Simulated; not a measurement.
# CO on a two-dimensional sheet of AlN of the honeycomb type: a probe moved over the surface at fixed height, part 4 of 4

A grid of calculations on CO on a two-dimensional sheet of AlN of the honeycomb type (8 atoms of substrate and one adsorbate in a 2 × 2 cell), to see where the energy is lowest and how it rises around there.

DFT PBE+D3(BJ), scalar-relativistic, plane waves, PAW. Earlier steps stand in the parts before.

## (11) Point (3/6, 2/6) of the map's two axes

File input.yaml:

```yaml
crystal:
  lattice:
    - [6.242170092, 0.0, 0.0]
    - [-3.121085046, 5.4058778744, 0.0]
    - [0.0, 0.0, 18.55]
  atoms:
    - { symbol: Al, position: [0.1666666667, 0.3333333333, 0.2156334232] }
    - { symbol: Al, position: [0.1666666667, 0.8333333333, 0.2156334232] }
    - { symbol: Al, position: [0.6666666667, 0.3333333333, 0.2156334232] }
    - { symbol: Al, position: [0.6666666667, 0.8333333333, 0.2156334232] }
    - { symbol: "N", position: [0.3333333333, 0.1666666667, 0.2156334232] }
    - { symbol: "N", position: [0.3333333333, 0.6666666667, 0.2156334232] }
    - { symbol: "N", position: [0.8333333333, 0.1666666667, 0.2156334232] }
    - { symbol: "N", position: [0.8333333333, 0.6666666667, 0.2156334232] }
    - { symbol: O, position: [0.4166666667, 0.5, 0.371967655] }
    - { symbol: C, position: [0.4166666667, 0.5, 0.4339622642] }
basis:
  ecutwfc: 420
kpoints:
  mp_grid: { grid: [6, 6, 1] }
hamiltonian:
  xc: pbe
  pseudopotentials: { kind: paw, paw: { folder: soft_1 } }
  dispersion: d3bj
scf:
  occupations: { method: gaussian, width: 0.05 }
output:
  forces: true
  eigenvalues: true
efield:
  axis: 3
  dipole_correction: true
  ramp_width: 0.04
```

Command:

```sh
$ dft run input.yaml --threads 1 --pin off --max-ram 3072MiB --backend cpu --events-out ev --progress --plain --runs-dir out
```

Log:

```text
Warning: RAYON_NUM_THREADS=1 ignored (pool sized by the plan → 1); use --threads N
Engine: dft, aarch64-unknown-linux-gnu
Pseudopotentials: kind: paw
Pseudopotential: Al, paw, valence charge 3, recommended cutoff 420 eV (normal), <dir>
Pseudopotential: N, paw, valence charge 5, recommended cutoff 420 eV (normal), <dir>
Pseudopotential: O, paw, valence charge 6, recommended cutoff 420 eV (normal), <dir>
Pseudopotential: C, paw, valence charge 4, recommended cutoff 420 eV (normal), <dir>
Functional definition: PBE
  parameter kappa = 0.804
  parameter beta = 0.06672455060314922
  exchange = pbe_x(kappa = kappa, mu = beta*pi^2/3)
  correlation = pbe_c(beta = beta)
Crystal: 10 atoms, lattice volume = 625.959 Å³
Basis set: ecut = 420 eV, 12301 PW (Γ), exchange–correlation on 90×90×250 points (8 copies of the dense FFT grid, shifted against one another)
Bands: 31, of which v1, the nominal top of the filled ones, is band 21 counted from 1 (20 counted from 0)
Symmetry: 1 space group operations
Space group: P1 (ITA 1), of the structure as read, at distance tolerance 8.6e-5 Å
k-points: 20 of 36 (time reversal used)
Non-local potential: Al, projectors of the file, l = 0: 2, l = 1: 2, l = 2: 1
Non-local potential: N, projectors of the file, l = 0: 2, l = 1: 2, l = 2: 1
Non-local potential: O, projectors of the file, l = 0: 2, l = 1: 2, l = 2: 1
Non-local potential: C, projectors of the file, l = 0: 2, l = 1: 2, l = 2: 1
PAW form: soft (Blöchl's): semilocal exchange-correlation on the pseudo side does not see the compensation charge
PAW one-centre angular grid: Al, 110 points (default); XC on 64 Gauss nodes
PAW one-centre angular grid: N, 110 points (default); XC on 64 Gauss nodes
PAW one-centre angular grid: O, 110 points (default); XC on 64 Gauss nodes
PAW one-centre angular grid: C, 110 points (default); XC on 64 Gauss nodes
Initial wavefunctions: pseudopotential atomic-orbital guess
Functional: x = pbe(κ = 0.804, μ = 0.2195149727645171), c = pbe(β = 0.06672455060314922)
SCF iter   1: F=—  HF=-4526.723193 eV  |F-HF|=—  |Δ(HF+E_count)|=         —  Δρ=8.05e-2  dr2=5.39e1  ethr=3.10e-3  p=0.000 e·Å  D=4.63e-7 V/Å  ΔV_dip=-0.00 eV  dr2_dipole=6.00e-3  V_vac-E_F(+/−)=8.21/8.21 eV  ⟨swp⟩=8.8  Hψ=3620  notcnv=0
efield: sawtooth ramp at fractional position 0.8048 (placed from the atoms, in the widest stretch of the axis that holds none; the zero of the levels goes with the place), width 0.0400; the density the first Hamiltonian is built on has a dipole p = 0.000 e·Å; the dipole correction subtracts the counter field D = 4.63e-7 V/Å, which shifts the + side's vacuum level by -0.00 eV against the − side's; the planar-averaged density in the ramp window peaks in size at 1.3e-6 e/Å³
preconditioner: auto → Resta (q_TF=auto, 1.739 Å⁻¹)  ε∞=1.5  [insulator: Δε(μ)=4.943 eV  Ē_g=12.972 eV  σ=0.050 eV  W_gap=1.00  n_scr=52 (ndim 8)  ℏωp=9.4 eV  f_vac=0.637  D(μ)=0.00/eV (n_scr^D=0)  ε∞_Penn≈1.5  vacuum switching on, ρ_ref=1.2e-2 e/Å³]
SCF iter   2: F=—  HF=-4512.586507 eV  |F-HF|=—  |Δ(HF+E_count)|=    1.41e1  Δρ=4.45e-2  dr2=7.99e0  ethr=3.10e-3  p=0.070 e·Å  D=2.02e-2 V/Å  ΔV_dip=-0.38 eV  dr2_dipole=1.60e-2  V_vac-E_F(+/−)=3.75/4.12 eV  ⟨swp⟩=5.3  Hψ=2115  notcnv=0  defer=43
SCF iter   3: F=—  HF=-4510.630258 eV  |F-HF|=—  |Δ(HF+E_count)|=    1.96e0  Δρ=1.39e-2  dr2=1.01e0  ethr=3.10e-3  p=-0.032 e·Å  D=-9.18e-3 V/Å  ΔV_dip=0.17 eV  dr2_dipole=2.76e-3  V_vac-E_F(+/−)=4.89/4.72 eV  ⟨swp⟩=2.9  Hψ=1405  notcnv=0  defer=55
SCF iter   4: F=—  HF=-4510.609278 eV  |F-HF|=—  |Δ(HF+E_count)|=   2.10e-2  Δρ=1.42e-2  dr2=1.24e0  ethr=2.39e-3  p=0.069 e·Å  D=2.00e-2 V/Å  ΔV_dip=-0.37 eV  dr2_dipole=2.12e-2  V_vac-E_F(+/−)=3.80/4.17 eV  ⟨swp⟩=3.4  Hψ=1460  notcnv=0  defer=44
SCF iter   5: F=—  HF=-4510.376197 eV  |F-HF|=—  |Δ(HF+E_count)|=   2.33e-1  Δρ=1.28e-3  dr2=1.02e-2  ethr=2.39e-3  p=-0.015 e·Å  D=-4.22e-3 V/Å  ΔV_dip=0.08 eV  dr2_dipole=6.92e-6  V_vac-E_F(+/−)=3.92/3.84 eV  ⟨swp⟩=2.6  Hψ=1298  notcnv=0  defer=45
SCF iter   6: F=—  HF=-4510.373790 eV  |F-HF|=—  |Δ(HF+E_count)|=   2.41e-3  Δρ=3.87e-4  dr2=6.98e-4  ethr=2.42e-5  p=-0.017 e·Å  D=-4.87e-3 V/Å  ΔV_dip=0.09 eV  dr2_dipole=1.41e-6  V_vac-E_F(+/−)=3.99/3.90 eV  ⟨swp⟩=3.3  Hψ=1125  notcnv=0  defer=50
SCF iter   7: F=—  HF=-4510.374411 eV  |F-HF|=—  |Δ(HF+E_count)|=   6.21e-4  Δρ=9.30e-5  dr2=5.79e-5  ethr=1.66e-6  p=-0.014 e·Å  D=-4.02e-3 V/Å  ΔV_dip=0.07 eV  dr2_dipole=7.82e-6  V_vac-E_F(+/−)=3.97/3.90 eV  ⟨swp⟩=2.4  Hψ=1053  notcnv=0  defer=44
SCF iter   8: F=—  HF=-4510.374192 eV  |F-HF|=—  |Δ(HF+E_count)|=   2.19e-4  Δρ=3.74e-5  dr2=1.04e-5  ethr=1.38e-7  p=-0.016 e·Å  D=-4.70e-3 V/Å  ΔV_dip=0.09 eV  dr2_dipole=7.57e-11  V_vac-E_F(+/−)=3.98/3.89 eV  ⟨swp⟩=2.0  Hψ=882  notcnv=0  defer=44
SCF iter   9: F=—  HF=-4510.374191 eV  |F-HF|=—  |Δ(HF+E_count)|=   1.21e-6  Δρ=1.32e-5  dr2=1.11e-6  ethr=2.48e-8  p=-0.016 e·Å  D=-4.72e-3 V/Å  ΔV_dip=0.09 eV  dr2_dipole=1.37e-9  V_vac-E_F(+/−)=3.98/3.89 eV  ⟨swp⟩=2.0  Hψ=900  notcnv=0  defer=44
SCF iter  10: F=—  HF=-4510.374191 eV  |F-HF|=—  |Δ(HF+E_count)|=   2.98e-8  Δρ=4.73e-6  dr2=1.02e-7  ethr=2.65e-9  p=-0.016 e·Å  D=-4.73e-3 V/Å  ΔV_dip=0.09 eV  dr2_dipole=4.40e-9  V_vac-E_F(+/−)=3.98/3.89 eV  ⟨swp⟩=2.0  Hψ=935  notcnv=0  defer=44
SCF iter  11: F=-4510.374191 eV  HF=-4510.374191 eV  |F-HF|=8.35e-9  |Δ(HF+E_count)|=   7.45e-8  Δρ=1.20e-6  dr2=5.28e-9  ethr=2.38e-10  p=-0.016 e·Å  D=-4.75e-3 V/Å  ΔV_dip=0.09 eV  dr2_dipole=2.64e-11  V_vac-E_F(+/−)=3.98/3.89 eV  ⟨swp⟩=18.4  Hψ=4006  notcnv=0
SCF 1 converged in 11 iterations: F = -4510.374191 eV  dr2 = 5.28e-9
SCF converged after 11 iterations
Free energy (F): -4510.374191 eV
Harris-Foulkes:  -4510.374191 eV  (|F-HF|=8.35e-9)
Internal energy: -4510.374191 eV  (E = F + TS)
E sigma→0 (E₀):  -4510.374191 eV
Fermi energy:    -1.899743 eV
Dipole field:    D = -0.004754 V/Å  (p = -0.016445 e·Å, saw-weighted, corrected)
Work function:   Φ+ = 3.9796 eV   Φ− = 3.8915 eV
Levels:          The Fermi level and band energies are counted from a zero that moves with the ramp; work functions are not
--- Per-component energies (eV) ---
  E_band       = -390.679230
  E_kinetic    = 856.198596
  E_local      = -10187.965399  (includes V_loc(G=0)·N_el)
  E_nonlocal   = 259.625573
  E_hartree    = 4694.739223
  E_xc         = -503.214358
  E_vxc        = -560.859576  (∫ρ·V_xc dr)
  E_paw        = -2653.734833  (= ΣΔE_a)
  E_vpaw       = -146.917623  (= ΣTr[D̂ρ^β])
  E_aug_tail   = 0.004244  (compensation charges beyond the density's cutoff)
  E_efield     = 0.000039  (sawtooth field / dipole correction)
  E_vefield    = -0.244516  (∫n·V_field dr)
  E_ewald      = 3024.835713
  E_disp       = -0.862988  (pairwise vdW)
  E_smearing   = -0.000000  (= −TS)
  E_closure    = -0.000000  (closes the sum)
  Σ components = -4510.374191   (vs F -4510.374191, Δ=0.00e0)
--- Forces (eV/Å), atoms counted from 1 ---
  atom   1  Al     0.02341533     0.03614688    -0.01490262
  atom   2  Al     0.04201288    -0.00478476    -0.05465929
  atom   3  Al    -0.02250458    -0.00245556    -0.02148414
  atom   4  Al    -0.03385186    -0.02825090    -0.02937722
  atom   5  N      0.00156174    -0.01796469    -0.00464446
  atom   6  N     -0.04453177     0.03644739    -0.07479574
  atom   7  N      0.00553412     0.00158105     0.04118028
  atom   8  N     -0.00084544     0.00161803     0.02533148
  atom   9  O      0.03703628    -0.02873093     1.62556398
  atom  10  C     -0.00782458     0.00639362    -1.49220986
  max |Σ_I F_I| component: 2.42e-6 eV/Å
--- Band table (eV; the first three rows and the last of 20) ---
  k-point 0: bands = ["-27.1983", "-17.0237", "-15.6493", "-15.6366", "-15.6157", "-12.3660", "-9.8480", "-9.8271", "-8.1778", "-8.1654", "-8.1551", "-7.2398", "-5.5547", "-4.7850", "-4.7769", "-4.7733", "-4.0450", "-4.0442", "-3.6503", "-3.6362", "-3.6092", "-0.3545", "-0.3452", "-0.3047", "1.3875", "1.8234", "1.9456", "2.0035", "2.1068", "2.7068", "2.8144"]
  k-point 1: bands = ["-27.1983", "-16.9490", "-15.7555", "-15.6474", "-15.6310", "-12.3650", "-9.8487", "-9.8280", "-8.0395", "-8.0289", "-7.9223", "-7.2346", "-5.4630", "-5.0313", "-5.0255", "-4.7346", "-4.4258", "-4.1003", "-3.8272", "-3.6557", "-3.6326", "-0.3695", "-0.3202", "-0.0976", "1.5263", "1.9736", "2.0856", "2.1297", "2.2642", "2.6450", "2.8772"]
  k-point 2: bands = ["-27.1983", "-16.7352", "-16.0544", "-15.6602", "-15.6443", "-12.3633", "-9.8505", "-9.8298", "-7.7052", "-7.6947", "-7.2926", "-7.1919", "-5.5814", "-5.5741", "-5.3063", "-5.1938", "-4.6121", "-4.2753", "-4.2467", "-3.6841", "-3.6613", "-0.4251", "-0.3346", "0.4853", "1.8442", "2.0326", "2.3583", "2.3793", "2.4288", "2.5879", "3.2710"]
  k-point 19: bands = ["-27.1983", "-16.4184", "-16.4125", "-15.6617", "-15.6554", "-12.3621", "-9.8489", "-9.8330", "-7.4659", "-7.4568", "-7.2296", "-6.3309", "-6.3157", "-5.9187", "-5.9084", "-4.8042", "-4.7499", "-4.4387", "-4.4327", "-3.6975", "-3.6732", "-0.4394", "-0.3565", "1.1285", "1.3076", "2.2528", "2.3325", "2.5508", "2.6651", "3.0526", "3.1321"]
```

It took 81 s on 1 thread of Arm Neoverse N1, shared host; peak memory 0.75 GiB.

This gives gap on the mesh 2.88 eV; ionisation potential 5.42 eV (top face), 5.33 eV (bottom face); electron affinity 2.54 eV (top face), 2.45 eV (bottom face); dipole along +c -0.016 e·Å per cell.

## (12) All points together

10 points were computed, 26 more follow by symmetry. Energies in meV, from the lowest computed point:

| position of O9 along the second surface vector, from above Al1 ↓, position of O9 along the first surface vector, from above Al1 → | 0/6 | 1/6 | 2/6 | 3/6 | 4/6 | 5/6 |
| --- | --- | --- | --- | --- | --- | --- |
| 5/6 | 13 | 47 | 80 | 80 | 47 | 13 |
| 4/6 | 38 | 80 | 102 | 80 | 38 | 17 |
| 3/6 | 51 | 80 | 80 | 51 | 21 | 21 |
| 2/6 | 38 | 47 | 38 | 21 | 13 | 21 |
| 1/6 | 13 | 13 | 17 | 21 | 21 | 17 |
| 0/6 | 0 | 13 | 38 | 51 | 38 | 13 |

The band gap on the k-mesh (eV) at each point:

```tsv
position of O9 along the second surface vector, from above Al1 ↓, position of O9 along the first surface vector, from above Al1 →	0/6	1/6	2/6	3/6	4/6	5/6
5/6	2.807	2.831	2.854	2.854	2.831	2.807
4/6	2.846	2.854	2.864	2.854	2.846	2.840
3/6	2.868	2.854	2.854	2.868	2.882	2.882
2/6	2.846	2.831	2.846	2.882	2.909	2.882
1/6	2.807	2.807	2.840	2.882	2.882	2.840
0/6	2.791	2.807	2.846	2.868	2.846	2.807
```

Energy (meV) at eleven even steps along the easiest path on the interpolated surface, from (0/6, 0/6) of the map's two axes: 0, 1, 4, 10, 13, 17, 18, 18, 16, 14, 13.

## (13) Results

What follows sums up all 4 parts.

| quantity | value |
| --- | --- |
| lowest point | the top site over a surface Al atom, (0/6, 0/6) of the map's two axes |
| highest computed point | (2/6, 4/6) of the map's two axes, 102 meV above the lowest |
| band gap on the k-mesh (eV) | 2.791 at (0/6, 0/6) of the map's two axes to 2.909 at (4/6, 2/6) of the map's two axes; 2.791 at the lowest point |
| time for all points | 9.5 min on 1 thread, shared host |

In words: The lowest computed point is at the top site over a surface Al atom, (0/6, 0/6) of the map's two axes. There is a further well near a sixfold hollow (Al–Al–Al–N–N–N), (4/6, 2/6) of the map's two axes (13 meV above the lowest at that grid point). The highest computed point, the top site over a surface N atom, (2/6, 4/6) of the map's two axes, lies 102 meV above the lowest. On the interpolated surface the easiest way out of the lowest well to the well at a sixfold hollow (Al–Al–Al–N–N–N), (4/6, 2/6) of the map's two axes passes a barrier of about 18 meV. The host is rigid and the atom is kept to this plane, so wells and barriers of the map are not those of diffusion.

These are semilocal Kohn-Sham gaps, which aren't the measured quantity. Such gaps usually fall short of the measured ones.
